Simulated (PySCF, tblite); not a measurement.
**C₄H₁₃FGeSi₂: geometry, infrared bands and NMR shifts**

Aim: predict the infrared bands and NMR shifts of C₄H₁₃FGeSi₂ (`C[SiH2][GeH2][C@@H]1CC[Si@H]1F`).

Programs: tblite 0.8.0 and PySCF 2.14.0, with density-fitted response routines of our own. Each step states its level of theory. These are calculated values for one molecule in the gas phase, unless marked as measured. Atoms are numbered from 0 throughout.

## Step 1: The starting structure

21 atoms, charge 0, multiplicity 1; geometry from: force field or distance geometry start.

Bonds of the start (Å): C0–Si1 1.86, Si1–Ge2 2.30, Ge2–C3 1.96, C3–C4 1.53, C4–C5 1.54, C5–Si6 1.86, Si6–F7 1.69, Si6–C3 1.85, C0–H8 1.11, C0–H9 1.10, C0–H10 1.12, Si1–H11 1.47, Si1–H12 1.49, Ge2–H13 1.56, Ge2–H14 1.54, C3–H15 1.13, C4–H16 1.11, C4–H17 1.11, C5–H18 1.10, C5–H19 1.11, Si6–H20 1.46.

## Step 2: Relaxing the molecule with GFN2-xTB

The job: settings as JSON, then the geometry in Å.

```
{"job": {"kind": "relax", "xc": "GFN2-xTB", "basis": "xTB"}, "charge": 0, "multiplicity": 1}
C      2.544200     1.549400     0.152500
Si     2.652100    -0.305000     0.104800
Ge     0.676400    -1.208600    -0.649400
C     -0.797200    -0.654500     0.510400
C     -2.156000    -1.219300     0.081900
C     -2.810600     0.121200    -0.281300
Si    -1.297500     1.098800     0.192500
F     -1.516900     1.967200     1.629000
H      2.265200     1.922400    -0.853100
H      3.510200     1.978300     0.457200
H      1.758300     1.855400     0.884800
H      3.743700    -0.711800    -0.785300
H      2.924200    -0.808600     1.479900
H      0.394800    -0.710000    -2.097700
H      0.770400    -2.742300    -0.648100
H     -0.587700    -0.853800     1.604200
H     -2.088500    -1.882500    -0.808600
H     -2.684600    -1.720600     0.916700
H     -3.028700     0.212200    -1.357300
H     -3.670100     0.356700     0.377700
H     -0.610800     1.772500    -0.911300
```

Started as:

```console
$ OMP_NUM_THREADS=1 python probes_run.py task.json out
```

One launch serves the whole session: the jobs run in the order shown.

**Question.** This job is followed by: GFN2-xTB harmonic vibrations, gas phase; GIAO PBE0/pcSseg-1 NMR shielding, non-relativistic, gas phase. What will the session give for the following? strongest single infrared mode (GFN2-xTB); zero-point energy (GFN2-xTB); 13C shifts against TMS (PBE0/pcSseg-1); 1H shifts against TMS (PBE0/pcSseg-1, means over atoms taken as alike); 29Si shifts against TMS (PBE0/pcSseg-1); 73Ge shifts against GeMe4 (PBE0/pcSseg-1); 19F shifts against CFCl3 (PBE0/pcSseg-1); surface potential, least and greatest.

The runs gave:

```
                                                              quantity                                                                 value
                             strongest single infrared mode (GFN2-xTB)                                                 1902 cm⁻¹, 577 km/mol
                                          zero-point energy (GFN2-xTB)                                                         94.0 kcal/mol
                                13C shifts against TMS (PBE0/pcSseg-1)                                            26.4, 23.6, 20.3, -9.1 ppm
1H shifts against TMS (PBE0/pcSseg-1, means over atoms taken as alike)  5.53, 4.05, 4.04, 3.80, 3.57, 2.31, 2.17, 1.93, 1.83, 1.76, 0.30 ppm
                               29Si shifts against TMS (PBE0/pcSseg-1)                                                       31.4, -72.9 ppm
                             73Ge shifts against GeMe4 (PBE0/pcSseg-1)                                                              -242 ppm
                              19F shifts against CFCl3 (PBE0/pcSseg-1)                                                            -171.5 ppm
                                 surface potential, least and greatest                                                    -1.04 V and 1.07 V
```

In words: Over 118 steps the energy fell by 0.546 eV; of the close pairs, Si6–F7 changed most, 1.693 to 1.623 Å. All 57 modes are real, so the xTB geometry is a minimum. The strongest single mode, at 1902 cm⁻¹, moves mainly H13 and H14. GFN2-xTB is a fitted tight-binding method: band positions and strengths are rough. Its intensities can rank the bands wrongly. At PBE0/pcSseg-1: Shielding is most anisotropic at Ge2 (span 244 ppm, paramagnetic term -1185 ppm). Spin-orbit coupling is left out, which matters for shieldings and couplings at and beside the heavy atoms.

Wall-clock with 21 atoms in the input: PBE0/pcSseg-1 NMR shielding in PySCF, 2.2 min, on one thread of Arm Neoverse N1. Time covers all that its run computed. The hosts were shared with other jobs, which can slow a run.
